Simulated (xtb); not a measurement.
# C4H6GeO (SMILES C#C[CH]1C[O][GeH2]1): GFN2-xTB

What is the electronic atomisation energy of C4H6GeO at GFN2-xTB? 

Program for the calculation: xtb 6.7.1.

5 further runs of the same task are left out: 5 set aside as unsound or not needed.

## 1. The structure to begin with

C4H6GeO has 12 atoms, charge 0, and is taken as a singlet. As SMILES, `C#C[CH]1C[O][GeH2]1`. Geometry: a GFN2-xTB relaxation, a rough one for these elements and not checked as a minimum.

Bond lengths: C1–C2 1.199 Å, C2–C3 1.432 Å, C3–C4 1.542 Å, C4–O5 1.430 Å, C3–Ge6 2.019 Å, O5–Ge6 1.808 Å, C1–H7 1.049 Å, C3–H8 1.092 Å, C4–H9 1.092 Å, C4–H10 1.093 Å, Ge6–H11 1.519 Å, Ge6–H12 1.521 Å. Some angles: C1–C2–C3 177.5°, C2–C3–C4 115.2°, C2–C3–Ge6 118.5°, C4–C3–Ge6 84.9°, C3–C4–O5 103.5°, C4–O5–Ge6 96.4°, C3–Ge6–O5 75.0°, C2–C1–H7 178.3°, C2–C3–H8 110.9°, C4–C3–H8 112.2°.

## 2. Energy and gradient at GFN2-xTB

Input file coord:

```
$coord angs
     1.8629300    -1.2093100    -1.4362700  C
     1.2091100    -0.7547700    -0.5400200  C
     0.3898000    -0.1855100     0.4876300  C
     0.0751500     1.3146200     0.3198000  C
    -1.3541200     1.3572700     0.3163200  O
    -1.6103700    -0.4318800     0.3736000  Ge
     2.4592600    -1.6099100    -2.2008800  H
     0.7903300    -0.4156800     1.4774600  H
     0.4562400     1.9255200     1.1412100  H
     0.4591100     1.7128500    -0.6223600  H
    -2.2800300    -0.9140800    -0.9015100  H
    -2.4574100    -0.7891100     1.5850400  H
$end
```

Launch:

```console
$ xtb coord --grad --json | tee xtb.out
```

The log of the run:

```text
* xtb version 6.7.1
[...]
          :  # basis functions                  36          :
[...]
          :  # electrons                        32          :
[...]
          :  Hamiltonian                  GFN2-xTB          :
[...]
          :  net charge                          0          :
          :  unpaired electrons                  0          :
[...]
   *** convergence criteria satisfied after 13 iterations ***
[...]
         ::                     SUMMARY                     ::
         :::::::::::::::::::::::::::::::::::::::::::::::::::::
         :: total energy             -17.521258849189 Eh    ::
         :: gradient norm              0.000742075671 Eh/a0 ::
         :: HOMO-LUMO gap              4.961369915407 eV    ::
         ::.................................................::
         :: SCC energy               -17.767914811698 Eh    ::
         :: -> isotropic ES            0.021958229036 Eh    ::
         :: -> anisotropic ES          0.000288099223 Eh    ::
         :: -> anisotropic XC          0.010254834284 Eh    ::
         :: -> dispersion             -0.007767926147 Eh    ::
         :: repulsion energy           0.246655962509 Eh    ::
         :: add. restraining           0.000000000000 Eh    ::
         :: total charge              -0.000000000000 e     ::
         :::::::::::::::::::::::::::::::::::::::::::::::::::::
[...]
        16        2.0000           -0.3966759             -10.7941 (HOMO)
        17                         -0.2143490              -5.8327 (LUMO)
[...]
     #   Z          covCN         q      C6AA      α(0)
     1   6 C        1.909    -0.109    34.128     9.435
     2   6 C        1.974    -0.028    31.801     9.107
     3   6 C        3.756    -0.042    21.386     6.594
     4   6 C        4.165     0.094    18.954     6.183
     5   8 O        1.625    -0.381    20.509     6.113
     6  32 Ge       4.020     0.244   166.533    23.156
     7   1 H        0.928     0.080     1.976     2.198
     8   1 H        0.924     0.054     2.273     2.358
     9   1 H        0.924     0.027     2.635     2.538
    10   1 H        0.924     0.030     2.586     2.515
    11   1 H        0.933     0.018     2.769     2.602
    12   1 H        0.933     0.015     2.816     2.624
[...]
     #   Z sym  total        # sym  WBO       # sym  WBO       # sym  WBO
 ---------------------------------------------------------------------------
     1   6 C    3.974 --     2 C    2.850     7 H    0.969
     2   6 C    3.980 --     1 C    2.850     3 C    1.083
     3   6 C    3.992 --     2 C    1.083     4 C    0.975     8 H    0.940
                             6 Ge   0.781
     4   6 C    3.957 --    10 H    0.982     9 H    0.981     5 O    0.979
                             3 C    0.975
     5   8 O    2.215 --     6 Ge   1.092     4 C    0.979
     6  32 Ge   3.559 --     5 O    1.092    11 H    0.797    12 H    0.794
                             3 C    0.781
     7   1 H    0.993 --     1 C    0.969
     8   1 H    0.997 --     3 C    0.940
     9   1 H    0.999 --     4 C    0.981
    10   1 H    0.999 --     4 C    0.982
[...]
molecular dipole:
                 x           y           z       tot (Debye)
 q only:        0.128      -0.786       0.138
   full:        0.418      -0.619       0.136       1.930
molecular quadrupole (traceless):
[...]
          | TOTAL ENERGY              -17.521258849189 Eh   |
          | GRADIENT NORM               0.000742075671 Eh/α |
          | HOMO-LUMO GAP               4.961369915407 eV   |
           -------------------------------------------------
[...]
```

Standard error:

```text
normal termination of xtb
```

It took 0.046 s on 1 thread of Intel Xeon Platinum 8259CL at 2.50GHz (Skylake/Cascade Lake), shared host.

## 3. The C atom: the energy at GFN2-xTB

Input file detailed.inp:

```
$chrg 0
$spin 2
$end
```

Input file start.xyz:

```xyz
1

C      0.000000     0.000000     0.000000
```

Run the same way, it converges to -1.79330 Eh (log not shown).

## 4. The Ge atom: the energy at GFN2-xTB

Input file .CHRG:

```
0
```

Input file .UHF:

```
2
```

Input file coord:

```
$coord
      0.000000000000      0.000000000000      0.000000000000  ge
$end
```

Launch:

```console
$ xtb --scc -- coord | tee out.txt
```

The log of the run:

```text
* xtb version 6.7.1
[...]
          :  # basis functions                  10          :
[...]
          :  # electrons                         4          :
[...]
          :  Hamiltonian                  GFN2-xTB          :
[...]
          :  net charge                          0          :
          :  unpaired electrons                  2          :
[...]
   *** convergence criteria satisfied after 42 iterations ***
[...]
         ::                     SUMMARY                     ::
         :::::::::::::::::::::::::::::::::::::::::::::::::::::
         :: total energy              -1.808089637246 Eh    ::
         :: gradient norm              0.000000000000 Eh/a0 ::
         :: HOMO-LUMO gap              0.000000000000 eV    ::
         ::.................................................::
         :: SCC energy                -1.808089637246 Eh    ::
         :: -> isotropic ES            0.000134947917 Eh    ::
         :: -> anisotropic ES          0.000000000000 Eh    ::
         :: -> anisotropic XC          0.000000000000 Eh    ::
         :: -> dispersion              0.000000000000 Eh    ::
         :: repulsion energy           0.000000000000 Eh    ::
         :: add. restraining           0.000000000000 Eh    ::
         :: total charge               0.000000000000 e     ::
         :::::::::::::::::::::::::::::::::::::::::::::::::::::
[...]
         3        0.6667           -0.2244476              -6.1075 (HOMO)
         4        0.6667           -0.2244476              -6.1075 (LUMO)
[...]
     #   Z          covCN         q      C6AA      α(0)
     1  32 ge       0.000     0.000   367.573    41.605
 Mol. C6AA /au·bohr⁶  :        367.572941
 Mol. C8AA /au·bohr⁸  :      33854.437594
 Mol. α(0) /au        :         41.604933
[...]
     #   Z sym  total        # sym  WBO       # sym  WBO       # sym  WBO
 ---------------------------------------------------------------------------
     1  32 ge   0.000
 ---------------------------------------------------------------------------
molecular dipole:
                 x           y           z       tot (Debye)
 q only:        0.000       0.000       0.000
   full:        0.000       0.000       0.000       0.000
molecular quadrupole (traceless):
                xx          xy          yy          xz          yz          zz
 q only:        0.000       0.000       0.000       0.000       0.000       0.000
  q+dip:        0.000       0.000       0.000       0.000       0.000       0.000
   full:        0.000       0.000       0.000       0.000       0.000       0.000
[...]
          | TOTAL ENERGY               -1.808089637246 Eh   |
          | GRADIENT NORM               0.000000000000 Eh/α |
          | HOMO-LUMO GAP               0.000000000000 eV   |
           -------------------------------------------------
[...]
```

Standard error:

```text
normal termination of xtb
```

It took 0.038 s on 1 thread of Intel Xeon Platinum 8259CL at 2.50GHz (Skylake/Cascade Lake), shared host.

## 5. The H atom: the energy at GFN2-xTB

.CHRG is that of step 4.

Input file .UHF:

```
1
```

Input file geom.xyz:

```xyz
1

H      0.00000000     0.00000000     0.00000000
```

Run the same way, it converges to -0.39348 Eh (log not shown).

## 6. The O atom: a single-point energy at GFN2-xTB

.CHRG is that of step 5.

Input file .UHF:

```
2
```

Input file mol.coord:

```
$coord
      0.000000000000      0.000000000000      0.000000000000  o
$end
```

Run the same way, it converges to -3.76761 Eh (log not shown).

## 7. Results

At GFN2-xTB:

| quantity | value |
| --- | --- |
| molecule: total energy | -17.52126 Eh |
| molecule: dipole moment | 1.93 D |
| molecule: HOMO energy | -10.79 eV |
| molecule: LUMO energy | -5.83 eV |
| molecule: HOMO–LUMO gap | 4.96 eV |
| molecule: dispersion energy | -20.39 kJ/mol |
| molecule: largest force on an atom | 0.022 eV/Å |
| molecule: mean polarisability (D4 model) | 75.4 bohr³ |
| C atom: total energy | -1.79330 Eh |
| C atom: dipole moment | 0.00 D |
| C atom: HOMO energy (partly filled) | -12.88 eV |
| C atom: LUMO energy | -12.88 eV |
| C atom: mean polarisability (D4 model) | 12.3 bohr³ |
| Ge atom: total energy | -1.80809 Eh |
| Ge atom: dipole moment | 0.00 D |
| Ge atom: HOMO energy (partly filled) | -6.11 eV |
| Ge atom: LUMO energy | -6.11 eV |
| Ge atom: mean polarisability (D4 model) | 41.6 bohr³ |
| H atom: total energy | -0.39348 Eh |
| H atom: dipole moment | 0.00 D |
| H atom: HOMO energy (partly filled) | -10.71 eV |
| H atom: mean polarisability (D4 model) | 5.0 bohr³ |
| O atom: total energy | -3.76761 Eh |
| O atom: dipole moment | 0.00 D |
| O atom: HOMO energy (partly filled) | -15.50 eV |
| O atom: mean polarisability (D4 model) | 5.2 bohr³ |
| electronic atomisation energy | 65.620 eV |

What this shows: The method runs without spin polarisation, so open shells lack the exchange term that lowers high spin: such energies come out too high. Taking the molecule apart into free atoms costs 65.62 eV (6331 kJ/mol), before zero-point energy and without spin-orbit coupling. Tight-binding and semi-empirical models aren't fitted to free atoms, so this value can be far from the true one. Mulliken charges (molecule) run from -0.38 on O5 to +0.24 on Ge6.
